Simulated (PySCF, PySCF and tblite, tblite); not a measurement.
**C₂H₁₁AsOSi₂: conformers and averaged spectra**

Which conformers does C₂H₁₁AsOSi₂ (`CO[SiH2][As](C)[SiH3]`) populate, and what do their averaged NMR parameters look like?

Computed with tblite 0.8.0 (tight binding) and PySCF 2.14.0 (DFT, with response routines of our own); each step states its level. Atoms count from 0 throughout.

## (1) The starting structure

17 atoms, charge 0, multiplicity 1; geometry from: UFF geometry.

Bonds of the start (Å): As3–C4 1.98, As3–Si5 2.33, C0–H6 1.11, C0–H7 1.10, C0–H8 1.12, C0–O1 1.40, C4–H11 1.11, C4–H12 1.11, C4–H13 1.11, O1–Si2 1.73, Si2–As3 2.32, Si2–H10 1.46, Si2–H9 1.48, Si5–H14 1.48, Si5–H15 1.47, Si5–H16 1.46.

## (2) GFN2-xTB relaxation, conformer 1

Job settings and geometry (Å):

```
{"job": {"xc": "GFN2-xTB", "basis": "xTB", "kind": "relax"}, "charge": 0, "multiplicity": 1}
C     -2.977100    -0.877600     0.360300
O     -1.847400    -0.903300    -0.465200
Si    -0.865600     0.479000    -0.098800
As     1.095700     0.377800    -1.334300
C      1.979300     1.769400    -0.245900
Si     1.927000    -1.357300    -0.017500
H     -2.716500    -0.931200     1.436600
H     -3.601400    -1.758700     0.133100
H     -3.603400     0.022300     0.156900
H     -1.607000     1.704000    -0.469800
H     -0.559300     0.518700     1.332200
H      3.063300     1.768400    -0.475300
H      1.827400     1.594500     0.842100
H      1.558700     2.759100    -0.523800
H      1.754800    -1.022800     1.410800
H      3.359600    -1.537400    -0.290400
H      1.204900    -2.592900    -0.319900
```

The run is started by

```bash
OMP_NUM_THREADS=1 python ens_run.py task.json out
```

The driver reads the study from task.json and runs its stages one after another.

The program printed:

```text
step      E/eV     max force
  0    -539.40604    2.536
  1    -539.54998    1.557
  2    -539.61751    0.961
  3    -539.63380    0.481
  4    -539.65434    0.371
  5    -539.66373    0.333
  6    -539.67550    0.288
  7    -539.68552    0.306
  8    -539.69640    0.262
  9    -539.70528    0.302
 10    -539.71294    0.276
 11    -539.72058    0.269
 12    -539.73072    0.332
 13    -539.74256    0.310
 14    -539.75254    0.320
 15    -539.76028    0.264
 16    -539.76773    0.224
 17    -539.77363    0.220
 18    -539.77800    0.161
 19    -539.78138    0.174
 20    -539.78453    0.150
 21    -539.78819    0.167
 22    -539.79177    0.138
 23    -539.79411    0.093
 24    -539.79541    0.100
 25    -539.79633    0.100
 26    -539.79738    0.082
 27    -539.79893    0.091
 28    -539.80092    0.113
 29    -539.80296    0.119
 30    -539.80472    0.102
 31    -539.80598    0.079
 32    -539.80684    0.058
 33    -539.80752    0.059
 34    -539.80807    0.060
 35    -539.80860    0.058
 36    -539.80924    0.080
 37    -539.81006    0.086
 38    -539.81095    0.073
 39    -539.81179    0.076
 40    -539.81248    0.062
 41    -539.81307    0.071
 42    -539.81363    0.080
 43    -539.81413    0.062
 44    -539.81452    0.045
 45    -539.81481    0.045
 46    -539.81505    0.031
 47    -539.81505    0.031
 48    -539.81515    0.024
 49    -539.81534    0.025
 50    -539.81540    0.027
 51    -539.81556    0.031
 52    -539.81565    0.028
 53    -539.81575    0.029
 54    -539.81586    0.025
 55    -539.81599    0.026
 56    -539.81611    0.028
 57    -539.81622    0.025
 58    -539.81633    0.025
 59    -539.81647    0.025
 60    -539.81663    0.034
 61    -539.81679    0.037
 62    -539.81694    0.034
 63    -539.81708    0.030
 64    -539.81719    0.028
 65    -539.81726    0.022
 66    -539.81731    0.019
 67    -539.81734    0.018
 68    -539.81738    0.015
 69    -539.81743    0.019
 70    -539.81749    0.022
 71    -539.81757    0.034
 72    -539.81766    0.038
 73    -539.81774    0.030
 74    -539.81782    0.030
 75    -539.81793    0.031
 76    -539.81808    0.030
 77    -539.81823    0.031
 78    -539.81834    0.029
 79    -539.81842    0.023
 80    -539.81848    0.023
 81    -539.81855    0.021
 82    -539.81861    0.020
 83    -539.81865    0.022
 84    -539.81869    0.019
 85    -539.81874    0.022
 86    -539.81879    0.019
 87    -539.81883    0.014
 88    -539.81885    0.011
 89    -539.81887    0.017
 90    -539.81890    0.025
 91    -539.81894    0.025
 92    -539.81899    0.020
 93    -539.81903    0.014
 94    -539.81907    0.013
 95    -539.81910    0.013
 96    -539.81912    0.011
 97    -539.81913    0.010
 98    -539.81915    0.010
 99    -539.81917    0.014
100    -539.81920    0.016
101    -539.81924    0.013
102    -539.81927    0.016
103    -539.81930    0.018
104    -539.81933    0.014
105    -539.81936    0.010
106    -539.81937    0.006
107    -539.81938    0.006
108    -539.81939    0.011
109    -539.81940    0.015
110    -539.81942    0.016
111    -539.81944    0.014
112    -539.81945    0.011
113    -539.81947    0.012
114    -539.81949    0.021
115    -539.81953    0.029
116    -539.81959    0.028
117    -539.81964    0.017
118    -539.81968    0.017
119    -539.81972    0.020
120    -539.81976    0.020
121    -539.81980    0.017
122    -539.81983    0.019
123    -539.81986    0.018
124    -539.81989    0.020
125    -539.81993    0.021
126    -539.81996    0.012
127    -539.81998    0.010
128    -539.82000    0.016
129    -539.82004    0.029
130    -539.82011    0.038
131    -539.82017    0.031
132    -539.82021    0.012
133    -539.82023    0.007
134    -539.82023    0.008
135    -539.82024    0.007
136    -539.82024    0.004
```

It took 1.1 s on 1 thread of INTEL XEON PLATINUM 8581C at 2.10GHz, shared host.

The energy fell by 0.414 eV, and the atoms moved 0.30 Å (root mean square).

**GFN2-xTB relaxation, conformer 2**

Job settings and geometry (Å):

```
{"job": {"xc": "GFN2-xTB", "basis": "xTB", "kind": "relax"}, "charge": 0, "multiplicity": 1}
C      3.127800    -0.616400     0.240100
O      1.837500    -0.967800     0.695900
Si     0.773800     0.348900     0.430500
As    -1.372900    -0.237200     1.106500
C     -1.652300    -1.459600    -0.408700
Si    -2.347300     1.568200     0.031400
H      3.524300     0.266900     0.791200
H      3.121200    -0.418400    -0.852000
H      3.814300    -1.465900     0.424500
H      1.201200     1.525200     1.200600
H      0.739200     0.684000    -1.007500
H     -1.345500    -0.978600    -1.364700
H     -2.730500    -1.726300    -0.467800
H     -1.049100    -2.380900    -0.267900
H     -1.824400     1.678700    -1.335400
H     -2.025200     2.802400     0.781500
H     -3.799200     1.388500    -0.008000
```

The program printed:

```text
step      E/eV     max force
  0    -539.37597    2.274
  1    -539.49945    1.384
  2    -539.56575    0.785
  3    -539.58114    0.488
  4    -539.60949    0.346
  5    -539.61974    0.283
  6    -539.63521    0.309
  7    -539.64390    0.244
  8    -539.65138    0.244
  9    -539.65628    0.248
 10    -539.66138    0.230
 11    -539.66811    0.277
 12    -539.67752    0.309
 13    -539.68694    0.257
 14    -539.69387    0.273
 15    -539.70012    0.220
 16    -539.70683    0.199
 17    -539.71288    0.225
 18    -539.71809    0.215
 19    -539.72235    0.214
 20    -539.72613    0.162
 21    -539.72963    0.130
 22    -539.73230    0.118
 23    -539.73395    0.104
 24    -539.73505    0.095
 25    -539.73603    0.089
 26    -539.73725    0.087
 27    -539.73878    0.100
 28    -539.74033    0.104
 29    -539.74171    0.079
 30    -539.74286    0.076
 31    -539.74385    0.065
 32    -539.74471    0.063
 33    -539.74543    0.061
 34    -539.74614    0.072
 35    -539.74710    0.079
 36    -539.74843    0.093
 37    -539.74992    0.092
 38    -539.75128    0.088
 39    -539.75240    0.076
 40    -539.75346    0.104
 41    -539.75462    0.104
 42    -539.75568    0.078
 43    -539.75653    0.054
 44    -539.75735    0.065
 45    -539.75830    0.107
 46    -539.75926    0.111
 47    -539.75998    0.069
 48    -539.76037    0.036
 49    -539.76037    0.036
 50    -539.76048    0.028
 51    -539.76070    0.025
 52    -539.76077    0.026
 53    -539.76097    0.031
 54    -539.76112    0.031
 55    -539.76133    0.046
 56    -539.76154    0.046
 57    -539.76179    0.042
 58    -539.76206    0.042
 59    -539.76234    0.042
 60    -539.76265    0.062
 61    -539.76297    0.059
 62    -539.76324    0.048
 63    -539.76343    0.036
 64    -539.76354    0.024
 65    -539.76364    0.025
 66    -539.76373    0.031
 67    -539.76384    0.042
 68    -539.76396    0.044
 69    -539.76409    0.035
 70    -539.76421    0.024
 71    -539.76429    0.019
 72    -539.76435    0.018
 73    -539.76441    0.019
 74    -539.76446    0.022
 75    -539.76451    0.021
 76    -539.76456    0.019
 77    -539.76463    0.024
 78    -539.76470    0.021
 79    -539.76475    0.017
 80    -539.76478    0.014
 81    -539.76480    0.013
 82    -539.76484    0.018
 83    -539.76490    0.026
 84    -539.76499    0.033
 85    -539.76508    0.036
 86    -539.76517    0.027
 87    -539.76525    0.027
 88    -539.76532    0.031
 89    -539.76537    0.022
 90    -539.76540    0.015
 91    -539.76543    0.014
 92    -539.76545    0.018
 93    -539.76549    0.022
 94    -539.76552    0.017
 95    -539.76555    0.022
 96    -539.76559    0.023
 97    -539.76563    0.016
 98    -539.76567    0.015
 99    -539.76569    0.016
100    -539.76571    0.015
101    -539.76575    0.015
102    -539.76579    0.020
103    -539.76584    0.017
104    -539.76586    0.010
105    -539.76588    0.009
106    -539.76589    0.013
107    -539.76591    0.015
108    -539.76594    0.012
109    -539.76595    0.011
110    -539.76597    0.009
111    -539.76598    0.013
112    -539.76599    0.014
113    -539.76601    0.010
114    -539.76603    0.008
115    -539.76604    0.007
116    -539.76605    0.006
117    -539.76606    0.007
118    -539.76607    0.006
119    -539.76607    0.005
120    -539.76608    0.004
```

Run time: 0.9 s. Hardware: 1 thread of INTEL XEON PLATINUM 8581C at 2.10GHz, shared host.

Gain 0.390 eV; displacement 0.32 Å root mean square.

## (3) GFN2-xTB relaxation, conformer 3

Job settings and geometry (Å):

```
{"job": {"xc": "GFN2-xTB", "basis": "xTB", "kind": "relax"}, "charge": 0, "multiplicity": 1}
C      2.922800     0.151900     0.362600
O      2.024000    -0.855400    -0.048900
Si     0.751100    -0.148600    -0.947100
As    -0.702500     0.997200     0.467900
C     -2.164400     1.037300    -0.841000
Si    -1.462400    -0.982200     1.443700
H      3.381000     0.663400    -0.516000
H      3.740600    -0.304000     0.953200
H      2.418500     0.890700     1.029700
H      1.271200     0.785700    -1.952100
H     -0.001400    -1.210700    -1.646300
H     -3.108000     1.336300    -0.341800
H     -2.310300     0.046200    -1.310500
H     -1.915200     1.782600    -1.636800
H     -1.791800    -1.949400     0.399900
H     -2.659300    -0.699900     2.261400
H     -0.400800    -1.529100     2.312200
```

The program printed:

```text
step      E/eV     max force
  0    -539.37139    1.957
  1    -539.47051    1.246
  2    -539.53027    0.708
  3    -539.54766    0.560
  4    -539.58883    0.379
  5    -539.60384    0.331
  6    -539.62843    0.434
  7    -539.64372    0.380
  8    -539.65867    0.274
  9    -539.66731    0.311
 10    -539.67428    0.275
 11    -539.68140    0.312
 12    -539.69003    0.310
 13    -539.69769    0.208
 14    -539.70311    0.229
 15    -539.70751    0.188
 16    -539.71197    0.180
 17    -539.71634    0.167
 18    -539.72012    0.187
 19    -539.72341    0.195
 20    -539.72707    0.166
 21    -539.73137    0.165
 22    -539.73476    0.127
 23    -539.73632    0.097
 24    -539.73710    0.072
 25    -539.73778    0.067
 26    -539.73853    0.086
 27    -539.73941    0.082
 28    -539.74025    0.061
 29    -539.74092    0.060
 30    -539.74140    0.055
 31    -539.74182    0.052
 32    -539.74225    0.054
 33    -539.74268    0.054
 34    -539.74310    0.053
 35    -539.74352    0.047
 36    -539.74396    0.045
 37    -539.74441    0.051
 38    -539.74482    0.051
 39    -539.74517    0.047
 40    -539.74549    0.055
 41    -539.74589    0.061
 42    -539.74643    0.064
 43    -539.74709    0.067
 44    -539.74782    0.068
 45    -539.74860    0.067
 46    -539.74937    0.074
 47    -539.75002    0.067
 48    -539.75044    0.051
 49    -539.75065    0.037
 50    -539.75065    0.037
 51    -539.75072    0.029
 52    -539.75091    0.024
 53    -539.75095    0.021
 54    -539.75104    0.016
 55    -539.75107    0.014
 56    -539.75112    0.016
 57    -539.75117    0.018
 58    -539.75121    0.014
 59    -539.75124    0.017
 60    -539.75129    0.018
 61    -539.75135    0.024
 62    -539.75142    0.024
 63    -539.75147    0.017
 64    -539.75151    0.021
 65    -539.75155    0.021
 66    -539.75162    0.022
 67    -539.75170    0.026
 68    -539.75179    0.027
 69    -539.75187    0.022
 70    -539.75194    0.023
 71    -539.75203    0.030
 72    -539.75211    0.025
 73    -539.75218    0.018
 74    -539.75223    0.017
 75    -539.75231    0.023
 76    -539.75243    0.035
 77    -539.75255    0.031
 78    -539.75262    0.018
 79    -539.75265    0.013
 80    -539.75267    0.010
 81    -539.75269    0.012
 82    -539.75271    0.010
 83    -539.75272    0.010
 84    -539.75274    0.010
 85    -539.75276    0.013
 86    -539.75279    0.017
 87    -539.75282    0.017
 88    -539.75285    0.014
 89    -539.75287    0.012
 90    -539.75289    0.019
 91    -539.75292    0.020
 92    -539.75296    0.015
 93    -539.75299    0.014
 94    -539.75302    0.014
 95    -539.75305    0.017
 96    -539.75309    0.019
 97    -539.75314    0.019
 98    -539.75318    0.017
 99    -539.75323    0.018
100    -539.75329    0.021
101    -539.75336    0.021
102    -539.75343    0.018
103    -539.75348    0.015
104    -539.75352    0.014
105    -539.75356    0.013
106    -539.75359    0.013
107    -539.75363    0.014
108    -539.75366    0.013
109    -539.75369    0.016
110    -539.75372    0.013
111    -539.75374    0.011
112    -539.75376    0.014
113    -539.75379    0.013
114    -539.75381    0.012
115    -539.75384    0.014
116    -539.75387    0.017
117    -539.75393    0.021
118    -539.75400    0.025
119    -539.75408    0.019
120    -539.75413    0.018
121    -539.75418    0.014
122    -539.75421    0.017
123    -539.75426    0.018
124    -539.75431    0.020
125    -539.75436    0.027
126    -539.75442    0.025
127    -539.75453    0.026
128    -539.75462    0.023
129    -539.75470    0.020
130    -539.75473    0.015
131    -539.75474    0.010
132    -539.75476    0.008
133    -539.75477    0.009
134    -539.75478    0.009
135    -539.75479    0.006
136    -539.75480    0.005
137    -539.75480    0.005
138    -539.75480    0.006
139    -539.75481    0.007
140    -539.75483    0.010
141    -539.75485    0.012
142    -539.75487    0.014
143    -539.75490    0.016
144    -539.75492    0.014
145    -539.75494    0.010
146    -539.75496    0.007
147    -539.75496    0.006
148    -539.75497    0.006
149    -539.75497    0.005
150    -539.75498    0.005
151    -539.75499    0.004
152    -539.75499    0.004
```

It took 1.2 s on 1 thread of INTEL XEON PLATINUM 8581C at 2.10GHz, shared host.

The energy fell by 0.384 eV, and the atoms moved 0.30 Å (root mean square).

**GFN2-xTB relaxation, conformer 4**

Job settings and geometry (Å):

```
{"job": {"xc": "GFN2-xTB", "basis": "xTB", "kind": "relax"}, "charge": 0, "multiplicity": 1}
C     -2.659900     0.533600     0.044800
O     -2.419200    -0.826000     0.240200
Si    -0.734100    -1.040700     0.659600
As     0.606500    -0.625500    -1.205000
C      2.221100    -1.344400    -0.304800
Si     1.068000     1.553700    -0.559800
H     -2.128900     0.918100    -0.854000
H     -2.416200     1.148300     0.950600
H     -3.748100     0.661800    -0.146900
H     -0.373300    -0.159400     1.779900
H     -0.538500    -2.430500     1.080500
H      3.114300    -1.057200    -0.897900
H      2.153200    -2.447900    -0.258200
H      2.321600    -0.943400     0.716000
H      1.403000     1.605800     0.876300
H     -0.096300     2.412100    -0.800800
H      2.219700     2.053600    -1.330600
```

The program printed:

```text
step      E/eV     max force
  0    -539.30610    2.575
  1    -539.44975    1.620
  2    -539.51987    1.067
  3    -539.53979    0.535
  4    -539.56668    0.441
  5    -539.58254    0.448
  6    -539.60222    0.420
  7    -539.61972    0.429
  8    -539.63701    0.412
  9    -539.64944    0.347
 10    -539.65756    0.298
 11    -539.66403    0.274
 12    -539.67304    0.331
 13    -539.68416    0.368
 14    -539.69431    0.267
 15    -539.70101    0.271
 16    -539.70617    0.210
 17    -539.71093    0.239
 18    -539.71514    0.186
 19    -539.71846    0.185
 20    -539.72122    0.170
 21    -539.72419    0.161
 22    -539.72754    0.142
 23    -539.73040    0.159
 24    -539.73220    0.127
 25    -539.73337    0.102
 26    -539.73439    0.094
 27    -539.73540    0.092
 28    -539.73647    0.087
 29    -539.73749    0.081
 30    -539.73825    0.078
 31    -539.73872    0.049
 32    -539.73905    0.046
 33    -539.73937    0.042
 34    -539.73966    0.046
 35    -539.73990    0.042
 36    -539.74007    0.041
 37    -539.74023    0.044
 38    -539.74040    0.043
 39    -539.74059    0.046
 40    -539.74075    0.036
 41    -539.74075    0.036
 42    -539.74081    0.023
 43    -539.74098    0.025
 44    -539.74104    0.025
 45    -539.74121    0.028
 46    -539.74132    0.034
 47    -539.74146    0.038
 48    -539.74159    0.034
 49    -539.74174    0.031
 50    -539.74186    0.029
 51    -539.74198    0.032
 52    -539.74213    0.037
 53    -539.74233    0.037
 54    -539.74251    0.031
 55    -539.74263    0.022
 56    -539.74271    0.023
 57    -539.74280    0.023
 58    -539.74291    0.031
 59    -539.74302    0.032
 60    -539.74310    0.021
 61    -539.74316    0.020
 62    -539.74321    0.017
 63    -539.74326    0.018
 64    -539.74331    0.018
 65    -539.74335    0.018
 66    -539.74341    0.019
 67    -539.74346    0.018
 68    -539.74353    0.022
 69    -539.74359    0.018
 70    -539.74364    0.018
 71    -539.74369    0.016
 72    -539.74373    0.020
 73    -539.74377    0.024
 74    -539.74383    0.021
 75    -539.74391    0.022
 76    -539.74399    0.023
 77    -539.74405    0.022
 78    -539.74412    0.024
 79    -539.74421    0.031
 80    -539.74431    0.032
 81    -539.74440    0.023
 82    -539.74446    0.020
 83    -539.74452    0.021
 84    -539.74460    0.026
 85    -539.74467    0.020
 86    -539.74471    0.013
 87    -539.74473    0.015
 88    -539.74475    0.012
 89    -539.74476    0.009
 90    -539.74477    0.009
 91    -539.74479    0.010
 92    -539.74481    0.015
 93    -539.74484    0.016
 94    -539.74488    0.015
 95    -539.74492    0.014
 96    -539.74495    0.013
 97    -539.74498    0.018
 98    -539.74502    0.018
 99    -539.74507    0.023
100    -539.74512    0.024
101    -539.74517    0.017
102    -539.74520    0.012
103    -539.74522    0.010
104    -539.74523    0.009
105    -539.74525    0.009
106    -539.74526    0.011
107    -539.74527    0.009
108    -539.74528    0.007
109    -539.74529    0.007
110    -539.74530    0.005
111    -539.74530    0.004
```

Wall time 0.87 s (1 thread of INTEL XEON PLATINUM 8581C at 2.10GHz, shared host).

The energy fell by 0.439 eV, and the atoms moved 0.25 Å (root mean square).

(Continued in part 2 of 4.)

Hardware for the timed runs behind this: one thread of Intel Xeon Platinum 8581C. The machines were shared with other jobs.
